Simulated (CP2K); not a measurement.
# CH2BFOS (SMILES OB1SC1F) at GFN2-xTB

Aim: the vertical electron affinity of CH2BFOS at GFN2-xTB, from 2 runs. 

The results are computed with CP2K 2026.2.

4 further runs of the same task are left out: 2 that didn't finish, 2 set aside as unsound or not needed.

**1. Starting point**

The species is CH2BFOS (7 atoms), meant as a singlet with charge 0. As SMILES, `OB1SC1F`. The shape is that of a GFN2-xTB optimisation. This is one conformer, not always the lowest.

Bond lengths: O1–B2 1.319 Å, B2–S3 1.751 Å, B2–C4 1.547 Å, S3–C4 1.859 Å, C4–F5 1.372 Å, O1–H6 0.958 Å, C4–H7 1.086 Å. Some angles: O1–B2–S3 141.8°, O1–B2–C4 149.9°, S3–B2–C4 68.3°, B2–S3–C4 50.6°, B2–C4–S3 61.0°, B2–C4–F5 121.5°, S3–C4–F5 115.1°, B2–O1–H6 120.0°, B2–C4–H7 127.4°, S3–C4–H7 113.0°.

**2. Energy and gradient at GFN2-xTB**

Contents of molecule.pdb:

```
HETATM    1 O    MOL A   1      -1.150   0.212   1.421  1.00  0.00           O
HETATM    2 B    MOL A   1      -0.282  -0.232   0.533  1.00  0.00           B
HETATM    3 S    MOL A   1       0.816  -1.561   0.229  1.00  0.00           S
HETATM    4 C    MOL A   1       0.495  -0.040  -0.791  1.00  0.00           C
HETATM    5 F    MOL A   1       1.550   0.832  -0.884  1.00  0.00           F
HETATM    6 H    MOL A   1      -1.581   1.057   1.288  1.00  0.00           H
HETATM    7 H    MOL A   1       0.153  -0.268  -1.796  1.00  0.00           H
END
```

Contents of run.inp:

```
&GLOBAL
    PROJECT_NAME run
    RUN_TYPE ENERGY_FORCE
    PRINT_LEVEL MEDIUM
&END GLOBAL
&FORCE_EVAL
    METHOD QUICKSTEP
    &DFT
        CHARGE 0
        MULTIPLICITY 1
        &QS
            METHOD XTB
            EPS_DEFAULT 1.0E-10
            &XTB
                GFN_TYPE TBLITE
                &TBLITE
                    METHOD GFN2
                &END TBLITE
                CHECK_ATOMIC_CHARGES F
            &END XTB
        &END QS
        &POISSON
            PERIODIC NONE
            POISSON_SOLVER ANALYTIC
        &END POISSON
        ! self-consistent field
        &SCF
            SCF_GUESS ATOMIC
            EPS_SCF 1.0E-07
            MAX_SCF 150
            ADDED_MOS 2
            &DIAGONALIZATION
                ALGORITHM STANDARD
            &END DIAGONALIZATION
            &MIXING
                METHOD DIRECT_P_MIXING
                ALPHA 0.4
            &END MIXING
            &SMEAR ON
                METHOD FERMI_DIRAC
                ELECTRONIC_TEMPERATURE [K] 300
            &END SMEAR
        &END SCF
        ! extra output
        &PRINT
            &MOMENTS
                PERIODIC F
                REFERENCE COM
                MAX_MOMENT 1
            &END MOMENTS
            &MO ON
                ENERGIES T
                OCCUPATION_NUMBERS T
                NDIGITS 6
                &EACH
                    QS_SCF 0
                &END EACH
                ADD_LAST NUMERIC
            &END MO
            &HIRSHFELD OFF
            &END HIRSHFELD
        &END PRINT
    &END DFT
    &SUBSYS
        ! vacuum box
        &CELL
            ABC [angstrom] 13.1 12.6 13.2
            PERIODIC NONE
        &END CELL
        &TOPOLOGY
            COORD_FILE_NAME molecule.pdb
            COORD_FILE_FORMAT PDB
            CONN_FILE_FORMAT OFF
            &CENTER_COORDINATES
            &END CENTER_COORDINATES
        &END TOPOLOGY
    &END SUBSYS
    &PRINT
        &FORCES ON
        &END FORCES
    &END PRINT
&END FORCE_EVAL
```

Command:

```
$ OMP_NUM_THREADS=1 cp2k.psmp run.inp > run.out
```

The program printed:

```text
CP2K| version string:                                       CP2K version 2026.2
[...]
 GLOBAL| Method name                                                        CP2K
[...]
 GLOBAL| Run type                                                   ENERGY_FORCE
[...]
                             - Atoms:                                          7
[...]
                             - Spherical basis functions:                     27
[...]
 Number of electrons:                                                         28
[...]
  *** SCF run converged in    17 steps ***
[...]
  Fermi energy:                                                -0.26397951250380
[...]
 TB_DIPOLE| Moment [Debye]         -3.15877213       1.25272523       0.36998188
 TB_DIPOLE| Derivative [a.u.]       0.00000000       0.00000000       0.00000000
[...]
 ENERGY| Total FORCE_EVAL ( QS ) energy [hartree]            -16.454994358507477
 FORCES| Atomic forces [hartree/bohr]
 FORCES|   Atom     x               y               z               |f|
 FORCES|      1 -6.11049230E-05 -9.63789530E-05  2.35151987E-04   2.61379363E-04
 FORCES|      2  1.07130266E-04 -4.14328794E-05 -1.18539110E-04   1.65060892E-04
 FORCES|      3  1.33013931E-04 -1.26162278E-04  6.59040263E-06   1.83447702E-04
 FORCES|      4  7.88203151E-05  1.48551840E-04  7.67026306E-05   1.84833938E-04
 FORCES|      5 -8.94444356E-05 -1.07735023E-04  5.11139394E-05   1.49062997E-04
 FORCES|      6 -1.33956139E-04  2.39693339E-04 -3.43919636E-05   2.76730828E-04
 FORCES|      7 -3.44590152E-05 -1.65360464E-05 -2.16627887E-04   2.19973875E-04
 FORCES| Sum    -1.13665045E-16 -2.68678851E-17  1.30375311E-16
 FORCES| Total atomic force                                       1.75040988E-16
[...]
```

Wall time 0.48 s (1 thread of Arm Neoverse N1, shared host); peak memory 0.14 GiB.

**3. The doublet anion at the same level**

molecule.pdb is that of step 2.

Contents of gas.inp:

```
&global
    project gas
    run_type ENERGY_FORCE
    print_level MEDIUM
&end global

&force_eval
    method Quickstep
    &dft
        charge -1
        multiplicity 2
        uks T
        &qs
            method XTB
            eps_default 1.0E-10
            &xtb
                gfn_type TBLITE
                &tblite
                    method GFN2
                &end tblite
                check_atomic_charges F
            &end xtb
        &end qs
        &poisson
            periodic NONE
            poisson_solver ANALYTIC
        &end poisson
        &scf
            scf_guess ATOMIC
            eps_scf 1.0E-07
            max_scf 150
            added_mos 8
            &diagonalization
                algorithm STANDARD
            &end diagonalization
            &mixing
                method DIRECT_P_MIXING
                alpha 0.4
            &end mixing
            &smear ON
                method FERMI_DIRAC
                electronic_temperature [K] 300
            &end smear
        &end scf
        &print
            &moments
                periodic F
                reference COM
                max_moment 1
            &end moments
            &mo ON
                energies T
                occupation_numbers T
                ndigits 6
                &each
                    qs_scf 0
                &end each
                add_last NUMERIC
            &end mo
            &hirshfeld OFF
            &end hirshfeld
        &end print
    &end dft
    &subsys
        &cell
            abc 13.1 12.6 13.2
            periodic NONE
        &end cell
        &topology
            coord_file_name molecule.pdb
            coord_file_format PDB
            conn_file_format OFF
            &center_coordinates
            &end center_coordinates
        &end topology
    &end subsys
    &print
        &forces ON
        &end forces
    &end print
&end force_eval
```

Command:

```
$ OMP_NUM_THREADS=1 cp2k.psmp -i gas.inp -o gas.out
```

The program printed:

```text
CP2K| version string:                                       CP2K version 2026.2
[...]
 GLOBAL| Method name                                                        CP2K
[...]
 GLOBAL| Run type                                                   ENERGY_FORCE
[...]
                             - Atoms:                                          7
[...]
                             - Spherical basis functions:                     27
[...]
 Number of electrons:                                                         15
[...]
  *** SCF run converged in    25 steps ***
[...]
  Fermi energy:                                                 0.01463121278538
[...]
 TB_DIPOLE| Moment [Debye]         -2.73844283       2.63653561       0.49629601
 TB_DIPOLE| Derivative [a.u.]       0.00000000       0.00000000       0.00000000
[...]
 ENERGY| Total FORCE_EVAL ( QS ) energy [hartree]            -16.563171108325051
 FORCES| Atomic forces [hartree/bohr]
 FORCES|   Atom     x               y               z               |f|
 FORCES|      1 -3.71756921E-02  2.17544094E-02  4.54371040E-02   6.26084405E-02
 FORCES|      2  1.71214644E-02 -1.71305969E-02 -5.07844713E-02   5.62642375E-02
 FORCES|      3  1.58019590E-02 -6.98667055E-02  3.07332229E-02   7.79460675E-02
 FORCES|      4 -2.48057928E-02  1.97003888E-02 -6.76578229E-03   3.23914879E-02
 FORCES|      5  2.57544891E-02  4.27402847E-02 -1.33984812E-02   5.16676392E-02
 FORCES|      6  4.58187320E-03  4.69699644E-03 -1.57910964E-03   6.74899436E-03
 FORCES|      7 -1.27830077E-03 -1.89477698E-03 -3.64248239E-03   4.30022216E-03
 FORCES| Sum     2.14238349E-16 -1.46800974E-16  3.90312782E-17
 FORCES| Total atomic force                                       2.62625279E-16
[...]
```

Wall time 0.55 s (1 thread of Arm Neoverse N1, shared host); peak memory 0.14 GiB.

**4. Results**

Level: GFN2-xTB.

```
                                                  quantity         value
                             singlet CH2BFOS: total energy  -16.45499 Eh
singlet CH2BFOS: dipole moment (from atomic charges alone)        3.42 D
                              singlet CH2BFOS: HOMO energy     -10.87 eV
                              singlet CH2BFOS: LUMO energy      -6.29 eV
                            singlet CH2BFOS: HOMO–LUMO gap       4.58 eV
                 singlet CH2BFOS: largest force on an atom    0.014 eV/Å
                               doublet anion: total energy  -16.56317 Eh
         doublet anion: HOMO energy (highest over α and β)       0.31 eV
          doublet anion: LUMO energy (lowest over α and β)       0.48 eV
                   doublet anion: largest force on an atom    4.008 eV/Å
         vertical electron affinity (to the doublet anion)      2.944 eV
```

In words: A minimal valence basis can't be trusted even for the sign of an electron affinity. xTB total energies overstate such differences by several eV unless an empirical shift is taken off; none is applied here. The dipole (singlet CH2BFOS) comes from point charges on the atoms alone, without atomic dipoles, so it is partial. The HOMO (doublet anion) lies at positive energy, 0.31 eV: the electron is unbound at this level or held by a compact basis; values depend on the basis.
